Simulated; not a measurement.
**KH: a closer look at a trial structure**

This session takes a relaxed cell of KH and sets out to see whether it has a gap, which orbitals make up the states near it and how charge is shared, tighten the relaxation, test it by its phonons, locate the band edges and the effective masses and repeat the electronic structure at other levels of theory.

Method: DFT PBE, scalar-relativistic, plane waves, PAW, unless a step names another level.

## (1) The structure to begin with

The structure is hexagonal, space group P-6m2 (No. 187). Conventional cell: a = 4.462 Å, b = 4.462 Å, c = 23.800 Å, α = 90.00°, β = 90.00°, γ = 120.00°. Around K (site symmetry -6m2) lie 3 H at 2.58 Å. H (site symmetry -6m2) has 3 K at 2.58 Å as nearest neighbours.

Coordinates:

```xyz
2
Lattice="4.4619 0.0000 0.0000 -2.2310 3.8641 0.0000 0.0000 0.0000 23.8000" Properties=species:S:1:pos:R:3 pbc="T T F"
K     2.2310    1.2880    7.0000
H     0.0000    0.0000    7.0000
```

It is the end of an earlier relaxation with the same method, from a generated guess; it is a trial structure. At a tolerance of 0.02 Å it has layer group p-6m2 (No. 78); it has 8.62 Å²/atom, an uncorrected energy of -0.04 eV/atom over the elements.

Only a and b are periodic; c spans vacuum, so the box's volume, pressure and space group aren't properties of the sheet.

## (2) Electronic structure at the relaxed geometry

Input file input.yaml:

```yaml
crystal:
  lattice:
    - [4.4619075929, 0.0, 0.0]
    - [-2.2309537965, 3.8641253248, 0.0]
    - [0.0, 0.0, 23.8]
  atoms:
    - { symbol: K, position: [0.6666666667, 0.3333333333, 0.2941176471] }
    - { symbol: H, position: [0.0, 0.0, 0.2941176471] }
  periodic: [true, true, false]
basis:
  ecutwfc: 420
kpoints:
  mp_grid: { grid: [6, 6, 1] }
  band_path:
    path:
      - [0.0, 0.0, 0.0]
      - [0.5, 0.0, 0.0]
      - [0.33333333, 0.33333333, 0.0]
      - [0.0, 0.0, 0.0]
    npoints: 14
hamiltonian:
  xc: pbe
scf:
  occupations: { method: gaussian, width: 0.02 }
  n_extra_bands: 6
output:
  forces: true
  stress: true
  eigenvalues: true
  populations: true
  dos: { projected: true, de: 0.02, nscf_kmesh: { grid: [9, 9, 1] } }
  bader: true
```

The run is started by

```sh
$ dft run input.yaml --threads 1 --pin off --max-ram 2048MiB --backend cpu --events-out ev --progress --plain --runs-dir out
```

The log of the run:

```text
Warning: RAYON_NUM_THREADS=1 ignored (pool sized by the plan → 1); use --threads N
scf.n_extra_bands = 6 over 5 filled bands (N_el = 10.0): the run solves 11 bands
Engine: dft, aarch64-unknown-linux-gnu
Pseudopotentials: kind: paw
Pseudopotential: K, paw, valence charge 9, recommended cutoff 420 eV (normal), K.paw
Pseudopotential: H, paw, valence charge 1, recommended cutoff 420 eV (normal), H.paw
Functional definition: PBE
  parameter kappa = 0.804
  parameter beta = 0.06672455060314922
  exchange = pbe_x(kappa = kappa, mu = beta*pi^2/3)
  correlation = pbe_c(beta = beta)
Crystal: 2 atoms, lattice volume = 410.345 Å³
Basis set: ecut = 420 eV, 8089 PW (Γ), exchange–correlation on 60×60×320 points (8 copies of the dense FFT grid, shifted against one another)
Bands: 11, of which v1, the nominal top of the filled ones, is band 5 counted from 1 (4 counted from 0)
Symmetry: 12 space group operations
Space group: P-6m2 (ITA 187), of the structure as read, at distance tolerance 7.4e-5 Å
k-points: 7 of 36 (time reversal used)
Non-local potential: K, projectors of the file, l = 0: 3, l = 1: 2, l = 2: 2
Non-local potential: H, projectors of the file, l = 0: 2, l = 1: 1
PAW form: soft (Blöchl's): semilocal exchange-correlation on the pseudo side does not see the compensation charge
PAW one-centre angular grid: K, 110 points (default); XC on 64 Gauss nodes
PAW one-centre angular grid: H, 110 points (default); XC on 64 Gauss nodes
Initial density: superposition of atomic densities (neutral atoms: chi_scale 0, normalization atom), corrected by the library's trained network
Initial wavefunctions: pseudopotential atomic-orbital guess
Functional: x = pbe(κ = 0.804, μ = 0.2195149727645171), c = pbe(β = 0.06672455060314922)
SCF iter   1: F=—  HF=-1553.736915 eV  |F-HF|=—  |Δ(HF+E_count)|=         —  Δρ=4.52e-4  dr2=1.10e-3  ethr=1.77e-3  ⟨swp⟩=7.6  Hψ=651  notcnv=0
preconditioner: auto → none  [insulator: Δε(μ)=3.077 eV  Ē_g=5.447 eV  σ=0.020 eV  W_gap=1.00  n_scr=10 (ndim 8)  ℏωp=2.6 eV  f_vac=0.800  D(μ)=0.00/eV (n_scr^D=0)  ε∞_Penn≈1.2]
SCF iter   2: F=—  HF=-1553.738869 eV  |F-HF|=—  |Δ(HF+E_count)|=   1.95e-3  Δρ=2.19e-4  dr2=1.64e-4  ethr=1.10e-5  ⟨swp⟩=3.9  Hψ=235  notcnv=0  defer=11
SCF iter   3: F=—  HF=-1553.739822 eV  |F-HF|=—  |Δ(HF+E_count)|=   9.53e-4  Δρ=5.89e-5  dr2=8.95e-6  ethr=1.64e-6  ⟨swp⟩=2.4  Hψ=112  notcnv=0  defer=11
SCF iter   4: F=—  HF=-1553.739982 eV  |F-HF|=—  |Δ(HF+E_count)|=   1.60e-4  Δρ=8.69e-6  dr2=2.82e-7  ethr=8.95e-8  ⟨swp⟩=3.9  Hψ=155  notcnv=0  defer=11
iter 5 did not close the SCF: its close was put off for the readings that it lacked (scf_convergence_deferred on its scf_iter line)
SCF iter   5: F=-1553.739983 eV  HF=-1553.739983 eV  |F-HF|=6.36e-8  |Δ(HF+E_count)|=   1.14e-6  Δρ=1.72e-6  dr2=1.12e-8  ethr=2.82e-9  ⟨swp⟩=2.0  Hψ=103  notcnv=0  defer=11
SCF iter   6: F=-1553.739983 eV  HF=-1553.739983 eV  |F-HF|=9.69e-10  |Δ(HF+E_count)|=   6.86e-8  Δρ=2.82e-7  dr2=2.50e-10  ethr=1.12e-10  ⟨swp⟩=9.9  Hψ=473  notcnv=0
SCF 1 converged in 6 iterations: F = -1553.739983 eV  dr2 = 2.50e-10
NSCF: frozen V_eff on 43 k-points
NSCF: frozen V_eff on 12 k-points
SCF converged after 6 iterations
Free energy (F): -1553.739983 eV
Harris-Foulkes:  -1553.739983 eV  (|F-HF|=9.69e-10)
Internal energy: -1553.739983 eV  (E = F + TS)
E sigma→0 (E₀):  -1553.739983 eV
Fermi energy:    -2.341284 eV
--- Per-component energies (eV) ---
  E_band       = -175.588590
  E_kinetic    = 266.618201
  E_local      = -3483.546585  (includes V_loc(G=0)·N_el)
  E_nonlocal   = 14.053378
  E_hartree    = 1616.320733
  E_xc         = -143.767652
  E_vxc        = -175.939748  (∫ρ·V_xc dr)
  E_paw        = -782.274221  (= ΣΔE_a)
  E_vpaw       = -29.414304  (= ΣTr[D̂ρ^β])
  E_aug_tail   = -0.001115  (compensation charges beyond the density's cutoff)
  E_ewald      = 958.857277
  E_smearing   = -0.000000  (= −TS)
  E_closure    = -0.000000  (closes the sum)
  Σ components = -1553.739983   (vs F -1553.739983, Δ=0.00e0)
--- Forces (eV/Å), atoms counted from 1 ---
  atom   1  K      0.00000000     0.00000000     0.00000000
  atom   2  H      0.00000000     0.00000000     0.00000000
  max |Σ_I F_I| component: 1.89e-17 eV/Å
--- 2D stress c σ (N/m, compression-positive) ---
        0.003358      -0.000000       0.000000
       -0.000000       0.003358       0.000000
        0.000000       0.000000       0.000000
  P = ½ c Tr σ = 0.0034 N/m
--- Band table (eV; the first three rows and the last of 7) ---
  k-point 0: bands = ["-33.2786", "-16.9066", "-16.6733", "-16.6733", "-4.8427", "-0.8448 (-0.8454°)", "-0.5203 (-0.5226°)", "0.4695", "0.5190", "1.6815", "1.7317"]
  k-point 1: bands = ["-33.2771", "-16.9035", "-16.7006", "-16.6788", "-4.6340", "-0.6051 (-0.6056°)", "-0.3377 (-0.3390°)", "0.7302", "0.7323", "1.6671", "1.9650"]
  k-point 2: bands = ["-33.2742", "-16.8974", "-16.7543", "-16.6899", "-4.1827", "-0.0178 (-0.0179°)", "0.0880 (0.0878°)", "1.2013 (1.1149°)", "1.5003", "1.8312", "2.4736"]
  k-point 6: bands = ["-33.2720", "-16.8929", "-16.7573", "-16.7354", "-3.8378", "0.7569", "1.2871", "1.4732 (1.4732°)", "1.8222 (1.8222°)", "2.5284", "2.9302"]
  ° read free of the cell's end (the report's vacuum.weakly_bound_levels)
--- Löwdin populations: 2 sites ---
  site symbol       q [e]
     0      K      8.3440
     1      H      1.6174
  spilling = 0.003852 (of n_electrons = 10.000000)
--- Bader charges: 2 sites ---
  site symbol  charge [e]  shift [e]
     0      K      0.7871     0.0000
     1      H     -0.7871     0.0000
  estimated error of the sums over rays = 7.6e-4 e
```

Wall time 27 s (1 thread of Arm Neoverse V2, shared host); peak memory 0.44 GiB.

Per atom:

```
atom  Löwdin electrons  Bader charge (e)  Bader volume (Å³)
  K1              8.34             +0.79               25.6
  H2              1.62             -0.79               24.6
```

From bands.tsv, the levels nearest the gap at the path's corners, in eV from the valence-band top:

| point | band 5 | band 6 | band 7 | band 8 | band 9 |
| --- | --- | --- | --- | --- | --- |
| Γ | -1.00 | 2.99 | 3.32 | 4.31 | 4.36 |
| M | -0.10 | 3.95 | 4.71 | 5.46 | 5.52 |
| K | 0.00 | 4.59 | 5.12 | 5.31 | 5.66 |
| Γ | -1.00 | 2.99 | 3.32 | 4.31 | 4.36 |

Highest filled and lowest empty level along the path:

```
distance (1/Å)  highest filled (eV)  lowest empty (eV)
          0.00                -1.00               2.99
          0.23                -0.85               3.17
          0.46                -0.47               3.69
          0.70                -0.15               3.92
          0.88                -0.10               3.97
          1.01                -0.06               4.11
          1.15                -0.02               4.37
          1.28                 0.00               4.59
          1.55                -0.15               4.05
          1.82                -0.58               3.52
          2.09                -0.95               3.05
```

States per cell in windows of 1 eV, from dos.tsv and pdos.tsv (zero at the valence-band top):

```
from  to  total  K 4s  H 1s
  -8  -7   0.00  0.00  0.00
  -7  -6   0.00  0.00  0.00
  -6  -5   0.00  0.00  0.00
  -5  -4   0.00  0.00  0.00
  -4  -3   0.00  0.00  0.00
  -3  -2   0.00  0.00  0.00
  -2  -1   0.01  0.00  0.01
  -1   0   1.92  0.33  1.52
   0   1   0.07  0.00  0.06
   1   2   0.00  0.00  0.00
   2   3   0.01  0.00  0.00
   3   4   2.21  0.77  0.18
   4   5   2.97  0.47  0.05
```

The solved bands begin to run out at 5.6 eV, so nothing above is shown.

Below -8 eV lie 8 or so more states.

## (3) A run with other settings

Input file input.yaml:

```yaml
crystal:
  lattice:
    - [4.4619075929, 0.0, 0.0]
    - [-2.2309537965, 3.8641253248, 0.0]
    - [0.0, 0.0, 23.8]
  atoms:
    - { symbol: K, position: [0.6666666667, 0.3333333333, 0.2941176471] }
    - { symbol: H, position: [0.0, 0.0, 0.2941176471] }
  periodic: [true, true, false]
basis:
  ecutwfc: 420
kpoints:
  mp_grid: { grid: [6, 6, 1] }
hamiltonian:
  xc: pbe
  pseudopotentials: { kind: nc }
scf:
  occupations: { method: gaussian, width: 0.02 }
  max_iter: 75
output:
  forces: true
  eigenvalues: true
  stress: true
magnetization:
  spin_polarized: true
  spin_orbit: true
```

The run is started by

```sh
$ dft run input.yaml --threads 1 --pin off --max-ram 2048MiB --backend cpu --events-out ev --progress --plain --runs-dir out
```

The log of the run:

```text
Error: 2 input errors — fix all and re-run
  1. inconsistent input (magnetization.spin_orbit, magnetization.noncollinear): true requires noncollinear: true — spin–orbit coupling acts on 2-spinor wavefunctions; set both flags
  2. inconsistent input (magnetization.spin_orbit, hamiltonian.pseudopotentials.kind): true requires a fully-relativistic hamiltonian.pseudopotentials.kind (nc_fr or paw_fr), or kind: all_electron without datasets and paw, which then solves Dirac's equation on LAPW. paw_fr resolves this project's PAW files (source: dft) by j as it reads them
```

It took 0.02 s on 1 thread of Arm Neoverse V2, shared host; peak memory 0.032 GiB.

## (4) Why it ended so

The program refused the input before any cycle. It says: «2 input errors — fix all and re-run 1. inconsistent input (magnetization.spin_orbit, magnetization.noncollinear): true requires noncollinear: true — spin–orbit coupling acts on 2-spinor wavefunctions; set both flags»

Look at the input: magnetization.spin_orbit is true. Spin-orbit coupling needs two-component spinors and fully relativistic potentials, and the input doesn't provide both.

What to do: delete magnetization.spin_orbit (the default then holds).

[end of part 1 of 4]
